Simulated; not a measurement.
# Na3HSe: response at fixed volumes, part 2 of 2

This session takes Na3HSe and sets out to find the volume at zero pressure and compute its response at set volumes.

DFT LDA, scalar-relativistic, plane waves, PAW. The steps go on from the part before. This is a trial structure built by rule; it need not be a known or stable form of this composition.

### Step 6. Elastic constants at 1.000 V0

Input file input.yaml:

```yaml
crystal:
  lattice:
    - [4.3979, 0.0, 0.0]
    - [0.0, 4.3979, 0.0]
    - [0.0, 0.0, 4.3979]
  atoms:
    - { symbol: Se, position: [0.0, 0.0, 0.0] }
    - { symbol: H, position: [0.5, 0.5, 0.5] }
    - { symbol: Na, position: [0.5, 0.5, 0.0] }
    - { symbol: Na, position: [0.5, 0.0, 0.5] }
    - { symbol: Na, position: [0.0, 0.5, 0.5] }
basis:
  ecutwfc: 420
kpoints:
  mp_grid: { grid: [6, 6, 6] }
hamiltonian:
  xc: lda
scf:
  occupations: { method: fixed }
output:
  forces: true
  stress: true
  eigenvalues: true
elastic:
  mode: relaxed_ion
  stencil: two_point
```

Command:

```console
$ dft run input.yaml --threads 1 --pin off --max-ram 1228MiB --backend cpu --events-out ev --progress --plain --runs-dir out
```

Standard output:

```text
Warning: RAYON_NUM_THREADS=1 ignored (pool sized by the plan → 1); use --threads N
Engine: dft, aarch64-unknown-linux-gnu
Pseudopotentials: kind: paw
Pseudopotential: Se, paw, valence charge 16, recommended cutoff 420 eV (normal), Se.paw
Pseudopotential: H, paw, valence charge 1, recommended cutoff 420 eV (normal), H.paw
Pseudopotential: Na, paw, valence charge 9, recommended cutoff 420 eV (normal), Na.paw
Functional definition: SPW92
  exchange = slater_x
  correlation = pw_c
Crystal: 5 atoms, lattice volume = 85.062 Å³
Basis set: ecut = 420 eV, 1743 PW (Γ)
Bands: 27, of which v1, the nominal top of the filled ones, is band 22 counted from 1 (21 counted from 0)
Symmetry: 48 space group operations
Space group: Pm-3m (ITA 221), of the structure as read, at distance tolerance 4.4e-5 Å
k-points: 20 of 216
Non-local potential: Se, projectors of the file, l = 0: 2, l = 1: 2, l = 2: 3, l = 3: 1
Non-local potential: H, projectors of the file, l = 0: 2, l = 1: 1
Non-local potential: Na, projectors of the file, l = 0: 3, l = 1: 2, l = 2: 1
PAW form: soft (Blöchl's): semilocal exchange-correlation on the pseudo side does not see the compensation charge
PAW frozen core: Se, regenerated for the run's functional, and the local potential with it (the file was generated under x = pbe(κ = 0.804, μ = 0.2195149727645171), c = pbe(β = 0.06672455060314922))
PAW frozen core: Na, regenerated for the run's functional, and the local potential with it (the file was generated under x = pbe(κ = 0.804, μ = 0.2195149727645171), c = pbe(β = 0.06672455060314922))
PAW one-centre angular grid: Se, 590 points (default); XC on 64 Gauss nodes
PAW one-centre angular grid: H, 110 points (default); XC on 64 Gauss nodes
PAW one-centre angular grid: Na, 110 points (default); XC on 64 Gauss nodes
Initial density: superposition of atomic densities (neutral atoms: chi_scale 0, normalization atom), corrected by the library's trained network
Initial wavefunctions: pseudopotential atomic-orbital guess
Functional: x = slater, c = lda
SCF iter   1: F=—  HF=-9802.341089 eV  |F-HF|=—  |Δ(HF+E_count)|=         —  Δρ=8.59e-3  dr2=3.42e-2  ethr=1.77e-3  ⟨swp⟩=4.5  Hψ=1833  notcnv=0  defer=55
preconditioner: auto → Resta (q_TF=auto, 2.444 Å⁻¹)  ε∞=2.9  [insulator: Δε(μ)=2.925 eV  Ē_g=9.198 eV  n_scr=18 (ndim 8)  ℏωp=12.7 eV  f_vac=0.000  ε∞_Penn≈2.9]
SCF iter   2: F=—  HF=-9802.321169 eV  |F-HF|=—  |Δ(HF+E_count)|=   1.99e-2  Δρ=3.03e-3  dr2=5.68e-3  ethr=7.76e-5  ⟨swp⟩=2.0  Hψ=1185  notcnv=0  defer=55
SCF iter   3: F=—  HF=-9802.319280 eV  |F-HF|=—  |Δ(HF+E_count)|=   1.89e-3  Δρ=6.73e-4  dr2=3.23e-4  ethr=1.29e-5  ⟨swp⟩=2.2  Hψ=808  notcnv=0  defer=55
SCF iter   4: F=—  HF=-9802.319253 eV  |F-HF|=—  |Δ(HF+E_count)|=   2.74e-5  Δρ=1.21e-4  dr2=1.74e-5  ethr=7.35e-7  ⟨swp⟩=2.0  Hψ=870  notcnv=0  defer=25
SCF iter   5: F=—  HF=-9802.319245 eV  |F-HF|=—  |Δ(HF+E_count)|=   7.79e-6  Δρ=5.97e-5  dr2=1.88e-6  ethr=3.95e-8  ⟨swp⟩=2.0  Hψ=900  notcnv=0  defer=20
SCF iter   6: F=—  HF=-9802.319251 eV  |F-HF|=—  |Δ(HF+E_count)|=   6.02e-6  Δρ=1.20e-5  dr2=8.68e-8  ethr=4.26e-9  ⟨swp⟩=2.6  Hψ=833  notcnv=0  defer=20
SCF iter   7: F=—  HF=-9802.319251 eV  |F-HF|=—  |Δ(HF+E_count)|=   1.10e-8  Δρ=1.75e-6  dr2=1.29e-9  ethr=1.97e-10  ⟨swp⟩=2.0  Hψ=901  notcnv=0  defer=20
SCF iter   8: F=—  HF=-9802.319251 eV  |F-HF|=—  |Δ(HF+E_count)|=  2.09e-10  Δρ=2.55e-7  dr2=3.48e-11  ethr=2.93e-12  ⟨swp⟩=2.0  Hψ=960  notcnv=0  defer=20
SCF iter   9: F=—  HF=-9802.319251 eV  |F-HF|=—  |Δ(HF+E_count)|=  9.09e-12  Δρ=2.04e-8  dr2=5.49e-13  ethr=7.91e-14 (applied; sched 1.00e-12)  ⟨swp⟩=2.0  Hψ=960  notcnv=0  defer=20
SCF iter  10: F=-9802.319251 eV  HF=-9802.319251 eV  |F-HF|=3.64e-12  |Δ(HF+E_count)|=    0.00e0  Δρ=4.99e-9  dr2=2.31e-14  ethr=1.00e-12  ⟨swp⟩=8.9  Hψ=2392  notcnv=0
SCF 1 converged in 10 iterations: F = -9802.319251 eV  dr2 = 2.31e-14
Crystal: 5 atoms, lattice volume = 84.892 Å³
Basis set: ecut = 420 eV, 1663 PW (Γ)
Symmetry: 16 space group operations
k-points: 40 of 216
Initial density: handed on by an earlier stage of this run
Initial wavefunctions: those handed on with the density
iter 1 solved again at ethr=8.23e-8 eV; its pass at ethr=3.10e-3 eV (dr2=3.62e-5 eV) is discarded
SCF iter   1: F=—  HF=-9802.319017 eV  |F-HF|=—  |Δ(HF+E_count)|=         —  Δρ=1.54e-4  dr2=3.55e-5  ethr=8.23e-8  ⟨swp⟩=2.0  Hψ=4508  notcnv=0  defer=47
preconditioner: auto → Resta (q_TF=auto, 2.445 Å⁻¹)  ε∞=2.9  [insulator: Δε(μ)=2.911 eV  Ē_g=9.217 eV  n_scr=18 (ndim 8)  ℏωp=12.7 eV  f_vac=0.000  ε∞_Penn≈2.9]
SCF iter   2: F=—  HF=-9802.319007 eV  |F-HF|=—  |Δ(HF+E_count)|=   9.36e-6  Δρ=5.79e-5  dr2=5.25e-6  ethr=8.06e-8  ⟨swp⟩=2.0  Hψ=1189  notcnv=0  defer=41
SCF iter   3: F=—  HF=-9802.319007 eV  |F-HF|=—  |Δ(HF+E_count)|=   5.45e-7  Δρ=2.01e-5  dr2=5.44e-7  ethr=1.19e-8  ⟨swp⟩=2.0  Hψ=1785  notcnv=0  defer=40
SCF iter   4: F=—  HF=-9802.319003 eV  |F-HF|=—  |Δ(HF+E_count)|=   3.34e-6  Δρ=9.68e-6  dr2=9.85e-8  ethr=1.24e-9  ⟨swp⟩=2.0  Hψ=1800  notcnv=0  defer=40
SCF iter   5: F=—  HF=-9802.319003 eV  |F-HF|=—  |Δ(HF+E_count)|=   1.96e-8  Δρ=1.68e-6  dr2=2.32e-9  ethr=2.24e-10  ⟨swp⟩=2.0  Hψ=1222  notcnv=0  defer=40
SCF iter   6: F=—  HF=-9802.319003 eV  |F-HF|=—  |Δ(HF+E_count)|=  5.20e-10  Δρ=5.31e-7  dr2=1.19e-10  ethr=5.26e-12  ⟨swp⟩=2.0  Hψ=1908  notcnv=0  defer=40
SCF iter   7: F=—  HF=-9802.319003 eV  |F-HF|=—  |Δ(HF+E_count)|=  6.91e-11  Δρ=9.01e-8  dr2=6.47e-12  ethr=2.71e-13 (applied; sched 1.00e-12)  ⟨swp⟩=2.0  Hψ=1813  notcnv=0  defer=40
SCF iter   8: F=—  HF=-9802.319003 eV  |F-HF|=—  |Δ(HF+E_count)|=  1.82e-12  Δρ=1.58e-8  dr2=2.72e-13  ethr=1.47e-14 (applied; sched 1.00e-12)  ⟨swp⟩=2.0  Hψ=1800  notcnv=0  defer=40
SCF iter   9: F=-9802.319003 eV  HF=-9802.319003 eV  |F-HF|=1.82e-12  |Δ(HF+E_count)|=    0.00e0  Δρ=2.61e-9  dr2=7.04e-15  ethr=1.00e-12  ⟨swp⟩=4.0  Hψ=3604  notcnv=0
SCF 2 converged in 9 iterations: F = -9802.319003 eV  dr2 = 7.04e-15
Crystal: 5 atoms, lattice volume = 85.232 Å³
iter 1 solved again at ethr=6.67e-10 eV; its pass at ethr=3.10e-3 eV (dr2=2.94e-7 eV) is discarded
SCF iter   1: F=—  HF=-9802.319345 eV  |F-HF|=—  |Δ(HF+E_count)|=         —  Δρ=1.29e-4  dr2=2.94e-7  ethr=6.67e-10  ⟨swp⟩=1.8  Hψ=4074  notcnv=0  defer=43
preconditioner: auto → Resta (q_TF=auto, 2.444 Å⁻¹)  ε∞=2.9  [insulator: Δε(μ)=2.903 eV  Ē_g=9.199 eV  n_scr=18 (ndim 8)  ℏωp=12.7 eV  f_vac=0.000  ε∞_Penn≈2.9]
SCF iter   2: F=—  HF=-9802.319358 eV  |F-HF|=—  |Δ(HF+E_count)|=   1.32e-5  Δρ=6.52e-5  dr2=7.47e-8  ethr=6.67e-10  ⟨swp⟩=1.0  Hψ=1040  notcnv=0  defer=43
SCF iter   3: F=—  HF=-9802.319363 eV  |F-HF|=—  |Δ(HF+E_count)|=   4.52e-6  Δρ=9.56e-8  dr2=1.05e-11  ethr=1.70e-10  ⟨swp⟩=1.0  Hψ=1040  notcnv=0  defer=43
SCF iter   4: F=—  HF=-9802.319363 eV  |F-HF|=—  |Δ(HF+E_count)|=  1.64e-11  Δρ=3.81e-8  dr2=1.38e-12  ethr=1.00e-12  ⟨swp⟩=5.0  Hψ=4285  notcnv=0
SCF iter   5: F=—  HF=-9802.319363 eV  |F-HF|=—  |Δ(HF+E_count)|=  1.09e-11  Δρ=1.75e-8  dr2=3.07e-13  ethr=3.14e-15 (applied; sched 1.00e-12)  ⟨swp⟩=2.0  Hψ=1800  notcnv=0  defer=43
SCF iter   6: F=-9802.319363 eV  HF=-9802.319363 eV  |F-HF|=0.00e0  |Δ(HF+E_count)|=  1.82e-12  Δρ=3.39e-9  dr2=1.38e-14  ethr=1.00e-12  ⟨swp⟩=4.0  Hψ=3336  notcnv=0
SCF 3 converged in 6 iterations: F = -9802.319363 eV  dr2 = 1.38e-14
Basis set: ecut = 420 eV, 1695 PW (Γ)
Symmetry: 8 space group operations
k-points: 52 of 216
iter 1 solved again at ethr=3.34e-9 eV; its pass at ethr=3.10e-3 eV (dr2=1.47e-6 eV) is discarded
SCF iter   1: F=—  HF=-9802.319230 eV  |F-HF|=—  |Δ(HF+E_count)|=         —  Δρ=5.10e-5  dr2=1.90e-6  ethr=3.34e-9  ⟨swp⟩=3.4  Hψ=6903  notcnv=0  defer=58
preconditioner: auto → Resta (q_TF=auto, 2.444 Å⁻¹)  ε∞=2.9  [insulator: Δε(μ)=2.915 eV  Ē_g=9.209 eV  n_scr=18 (ndim 8)  ℏωp=12.7 eV  f_vac=0.000  ε∞_Penn≈2.9]
SCF iter   2: F=—  HF=-9802.319229 eV  |F-HF|=—  |Δ(HF+E_count)|=   2.66e-7  Δρ=2.96e-5  dr2=7.68e-7  ethr=3.34e-9  ⟨swp⟩=1.0  Hψ=1352  notcnv=0  defer=58
SCF iter   3: F=—  HF=-9802.319229 eV  |F-HF|=—  |Δ(HF+E_count)|=   1.43e-7  Δρ=3.42e-6  dr2=4.95e-9  ethr=1.75e-9  ⟨swp⟩=2.0  Hψ=1610  notcnv=0  defer=58
SCF iter   4: F=—  HF=-9802.319229 eV  |F-HF|=—  |Δ(HF+E_count)|=  3.67e-10  Δρ=2.90e-7  dr2=6.80e-11  ethr=1.12e-11  ⟨swp⟩=2.7  Hψ=2445  notcnv=0  defer=58
SCF iter   5: F=—  HF=-9802.319229 eV  |F-HF|=—  |Δ(HF+E_count)|=  7.28e-12  Δρ=8.88e-8  dr2=9.47e-12  ethr=1.54e-13 (applied; sched 1.00e-12)  ⟨swp⟩=2.0  Hψ=2343  notcnv=0  defer=58
SCF iter   6: F=—  HF=-9802.319229 eV  |F-HF|=—  |Δ(HF+E_count)|=  9.09e-12  Δρ=3.76e-8  dr2=1.04e-12  ethr=2.15e-14 (applied; sched 1.00e-12)  ⟨swp⟩=2.0  Hψ=2340  notcnv=0  defer=58
SCF iter   7: F=-9802.319229 eV  HF=-9802.319229 eV  |F-HF|=5.46e-12  |Δ(HF+E_count)|=    0.00e0  Δρ=7.75e-9  dr2=5.01e-14  ethr=1.00e-12  ⟨swp⟩=2.7  Hψ=5217  notcnv=0
SCF 4 converged in 7 iterations: F = -9802.319229 eV  dr2 = 5.01e-14
iter 1 solved again at ethr=3.92e-10 eV; its pass at ethr=3.10e-3 eV (dr2=1.73e-7 eV) is discarded
SCF iter   1: F=—  HF=-9802.319219 eV  |F-HF|=—  |Δ(HF+E_count)|=         —  Δρ=9.94e-5  dr2=1.73e-7  ethr=3.92e-10  ⟨swp⟩=1.6  Hψ=5114  notcnv=0  defer=55
preconditioner: auto → Resta (q_TF=auto, 2.444 Å⁻¹)  ε∞=2.9  [insulator: Δε(μ)=2.915 eV  Ē_g=9.208 eV  n_scr=18 (ndim 8)  ℏωp=12.7 eV  f_vac=0.000  ε∞_Penn≈2.9]
SCF iter   2: F=—  HF=-9802.319227 eV  |F-HF|=—  |Δ(HF+E_count)|=   7.89e-6  Δρ=5.01e-5  dr2=4.39e-8  ethr=3.92e-10  ⟨swp⟩=1.0  Hψ=1352  notcnv=0  defer=55
SCF iter   3: F=—  HF=-9802.319229 eV  |F-HF|=—  |Δ(HF+E_count)|=   2.69e-6  Δρ=2.68e-8  dr2=1.00e-12  ethr=9.98e-11  ⟨swp⟩=1.0  Hψ=1352  notcnv=0  defer=55
SCF iter   4: F=—  HF=-9802.319229 eV  |F-HF|=—  |Δ(HF+E_count)|=  2.55e-11  Δρ=1.41e-8  dr2=2.58e-13  ethr=1.00e-12  ⟨swp⟩=5.0  Hψ=5246  notcnv=0
SCF iter   5: F=-9802.319229 eV  HF=-9802.319229 eV  |F-HF|=0.00e0  |Δ(HF+E_count)|=  1.82e-12  Δρ=5.10e-9  dr2=3.59e-14  ethr=1.00e-12  ⟨swp⟩=4.0  Hψ=4648  notcnv=0
SCF 5 converged in 5 iterations: F = -9802.319229 eV  dr2 = 3.59e-14
SCF converged after 10 iterations
Free energy (F): -9802.319251 eV
Harris-Foulkes:  -9802.319251 eV  (|F-HF|=3.64e-12)
Internal energy: -9802.319251 eV  (E = F + TS)
E sigma→0 (E₀):  -9802.319251 eV
Fermi energy:    4.044312 eV
--- Per-component energies (eV) ---
  E_band       = -1020.977072
  E_kinetic    = 497.474128
  E_local      = -6116.789623  (includes V_loc(G=0)·N_el)
  E_nonlocal   = -237.852528
  E_hartree    = 2502.592082
  E_xc         = -228.938638
  E_vxc        = -261.681399  (∫ρ·V_xc dr)
  E_paw        = -2561.048334  (= ΣΔE_a)
  E_vpaw       = 92.690181  (= ΣTr[D̂ρ^β])
  E_aug_tail   = -0.001998  (compensation charges beyond the density's cutoff)
  E_ewald      = -3660.394371
  E_core_change = 2.640032  (= ΣΔE_core)
  E_smearing   = -0.000000  (= −TS)
  E_closure    = -0.000000  (closes the sum)
  Σ components = -9802.319251   (vs F -9802.319251, Δ=0.00e0)
--- Forces (eV/Å), atoms counted from 1 ---
  atom   1  Se    -0.00000000     0.00000000     0.00000000
  atom   2  H      0.00000000    -0.00000000     0.00000000
  atom   3  Na     0.00000000     0.00000000     0.00000000
  atom   4  Na     0.00000000    -0.00000000     0.00000000
  atom   5  Na     0.00000000    -0.00000000    -0.00000000
  max |Σ_I F_I| component: 1.14e-28 eV/Å
--- Stress (GPa, compression-positive) ---
        0.169240       0.000000      -0.000000
        0.000000       0.169240       0.000000
        0.000000       0.000000       0.169240
  P = ⅓ Tr σ = 0.1692 GPa (1.692 kbar)
--- Band table (eV; the first three rows and the last of 20) ---
  k-point 0: bands = ["-46.2323", "-46.2080", "-46.2080", "-41.5155", "-41.5155", "-41.5155", "-41.5146", "-41.5146", "-18.8164", "-18.8164", "-18.8164", "-18.7193", "-18.7193", "-18.7193", "-18.6709", "-18.6709", "-18.6709", "-6.8635", "1.2648", "3.6940", "3.6940", "3.6940", "8.7739", "9.1089", "9.1089", "11.7030", "11.7030"]
  k-point 1: bands = ["-46.2309", "-46.2094", "-46.2080", "-41.5155", "-41.5155", "-41.5155", "-41.5146", "-41.5146", "-18.8106", "-18.8106", "-18.8086", "-18.7212", "-18.7212", "-18.7201", "-18.6827", "-18.6746", "-18.6746", "-6.8170", "1.1353", "3.5407", "3.7391", "3.7391", "8.2633", "9.2612", "9.9496", "11.0974", "11.0974"]
  k-point 2: bands = ["-46.2271", "-46.2131", "-46.2079", "-41.5155", "-41.5155", "-41.5155", "-41.5146", "-41.5145", "-18.7966", "-18.7966", "-18.7860", "-18.7277", "-18.7277", "-18.7217", "-18.7131", "-18.6816", "-18.6816", "-6.7201", "0.8059", "3.5020", "3.8349", "3.8349", "7.3728", "9.6222", "10.2796", "10.2796", "11.9425"]
  k-point 19: bands = ["-46.2159", "-46.2159", "-46.2159", "-41.5155", "-41.5155", "-41.5155", "-41.5145", "-41.5145", "-18.8888", "-18.8014", "-18.8014", "-18.8014", "-18.6754", "-18.6754", "-18.6722", "-18.6722", "-18.6722", "-6.4477", "2.3043", "2.6958", "2.6958", "2.6958", "7.5590", "7.5590", "7.5590", "13.7701", "13.7701"]
--- Elastic constants: 2 strain directions × 2 members + reference (group order 48) ---
  dense FFT box of the reference and of every strained cell: 30×30×30
  strains applied: 11, 23; error gains: componentwise 1.00 (the most a stress slope's error grows in a printed constant), spectral 1.73 (1 for all six strains in a standard setting)
  C = ∂σ_k/∂η_j (tension-positive GPa; Voigt order 11 22 33 23 13 12):
        68.415     15.349     15.349     -0.000     -0.000     -0.000
        15.349     68.415     15.349     -0.000     -0.000     -0.000
        15.349     15.349     68.415     -0.000     -0.000     -0.000
         0.000     -0.000     -0.000     23.427      0.000      0.000
         0.000      0.000     -0.000     -0.000     23.427      0.000
        -0.000      0.000      0.000      0.000     -0.000     23.427
  reference stress σ⁰ (GPa):     -0.169     -0.169     -0.169     -0.000      0.000     -0.000
  C* (energy form; C + prestress term) asymmetry max|C*_kj − C*_jk| = 1.243e-14 GPa — a small one proves nothing (zero by symmetry where the batch's group is 432, −43m or m−3m); a large one is finite-difference/SCF noise where every solve meets its electron count
  moduli (Voigt/Reuss/Hill, GPa): K = 33.04/33.04/33.04   G = 24.67/24.58/24.62   E = 59.17   ν = 0.201
  mechanically stable: yes (min eigenvalue of sym C = 23.43 GPa)
  strain η (Voigt 11):  stress-route row diagonal C_11 = 68.41 GPa, energy-path curvature d²(F+E_count+ΔE)/dδ²/Ω₀ = 68.25 GPa
         δ    σ_11 (GPa)             F (eV)   n_scf  n_hpsi   n_pw
    -2.000e-3      -0.3069       -9802.3190035       9   20267   1675   relax 0 steps, max|allowed force component| 1.76e-29 eV/Å
     2.000e-3      -0.0332       -9802.3193627       6   16221   1743   relax 0 steps, max|allowed force component| 3.76e-29 eV/Å
  strain η (Voigt 23):  stress-route row diagonal C_44 = 23.43 GPa, energy-path curvature d²(F+E_count+ΔE)/dδ²/Ω₀ = 23.31 GPa
         δ    σ_23 (GPa)             F (eV)   n_scf  n_hpsi   n_pw
    -2.000e-3      -0.0469       -9802.3192292       7   23046   1695   relax 0 steps, max|allowed force component| 2.36e-28 eV/Å
     2.000e-3       0.0469       -9802.3192292       5   18544   1695   relax 0 steps, max|allowed force component| 7.85e-29 eV/Å
```

Wall time 40 s (1 thread of an Arm CPU, shared host); peak memory 0.39 GiB.

Derived from the tensor and the density, 2.908 g/cm³, with v_l = √((B+4G/3)/ρ), v_t = √(G/ρ), v_m = [(2/v_t³+1/v_l³)/3]^(−1/3) and Θ = (ħ/k_B)·v_m·(6π²n/V)^(1/3):

| quantity | value |
| --- | --- |
| bulk modulus B | 33.0 GPa |
| shear modulus G | 24.6 GPa |
| B/G | 1.34 |
| universal anisotropy index | 0.02 |
| sound speeds v_l, v_t | 4760, 2910 m/s |
| Debye temperature Θ | 372 K |

### Step 7. Results

What follows sums up all 2 parts.

| quantity | value |
| --- | --- |
| reference volume V0, last point of the coarse search | 17.01 Å³/atom at 0.2 GPa |
| pressure, gap at 1.000 V0 | 0.2 GPa, 2.91 eV |
| C11, C12, C44 (relaxed-ion) | 68, 15, 23 GPa |
| B, G, E (Hill) (relaxed-ion) | 33, 25, 59 GPa |
| Poisson ratio (relaxed-ion) | 0.20 |
| Debye temperature | 372 K |

What this shows: It is stable against strain: the least eigenvalue of C is 23 GPa. By Pugh's rule of thumb B/G = 1.34 (under 1.75) points to a brittle solid; the elastic response is close to isotropic.

The gaps are Kohn-Sham values of a semilocal functional, not quasiparticle or optical gaps. Such gaps usually fall short of the measured ones.
